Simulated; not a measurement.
# Al2Au: the cost of one run

Method: DFT PBEsol, scalar-relativistic, plane waves, PAW.

## Step 1: Starting point

It takes space group I4/mmm (No. 139, tetragonal). The conventional cell has a = 3.155 Å, b = 3.155 Å, c = 8.303 Å, α = 90.00°, β = 90.00°, γ = 90.00°. Al (site symmetry 4mm) is surrounded by 5 Os at 2.60 to 2.81 Å and 5 Al at 2.67 to 2.68 Å. Os (site symmetry 4/mmm) is surrounded by 10 Al at 2.60 to 2.81 Å.

Coordinates:

```cif
data_structure
_symmetry_space_group_name_H-M 'I4/mmm'
_symmetry_Int_Tables_number 139
_cell_length_a 3.1553
_cell_length_b 3.1553
_cell_length_c 8.3025
_cell_angle_alpha 90.000
_cell_angle_beta 90.000
_cell_angle_gamma 90.000
_cell_volume 82.66
loop_
_atom_site_label
_atom_site_type_symbol
_atom_site_symmetry_multiplicity
_atom_site_Wyckoff_symbol
_atom_site_fract_x
_atom_site_fract_y
_atom_site_fract_z
_atom_site_occupancy
Al1 Al 4 e 0.00000 0.00000 0.33867 1
Os1 Os 2 a 0.00000 0.00000 0.00000 1
```

The structure comes from the Materials Project (structure only).

## Step 2: Substitution of an element, cell strained: Os → Au, first probe

Against the listed cell: Au takes all sites of Os, and lengths are scaled by 0.988 as a first guess of the size; strain xx, yy, zz, yz, xz, xy = -5.0, -5.0, +4.0, +0.0, +0.0, +0.0 %; atoms moved by 0.03 Å root mean square, at most 0.04 Å.

File input.yaml:

```yaml
crystal:
  lattice:
    - [-1.4803918446, 1.4803918446, 4.2642899951]
    - [1.4803918446, -1.4803918446, 4.2642899951]
    - [1.4803918446, 1.4803918446, -4.2642899951]
  atoms:
    - { symbol: Al, position: [0.3430935743, 0.3430935743, 0.0] }
    - { symbol: Al, position: [0.6569064257, 0.6569064257, 0.0] }
    - { symbol: Au, position: [0.0, 0.0, 0.0] }
basis:
  ecutwfc: 420
kpoints:
  mp_grid: { grid: [8, 8, 8] }
hamiltonian:
  xc: pbesol
scf:
  occupations: { method: gaussian, width: 0.1 }
output:
  forces: true
  stress: true
  eigenvalues: true
```

The run is started by

```bash
dft run input.yaml --threads 1 --pin off --max-ram 1331MiB --backend cpu --events-out ev --progress --plain --runs-dir out
```

Q: Estimate wall time and peak memory on 1 thread of an x86-64 CPU, shared host.

About 4.9 s, with a peak of 0.34 GiB.
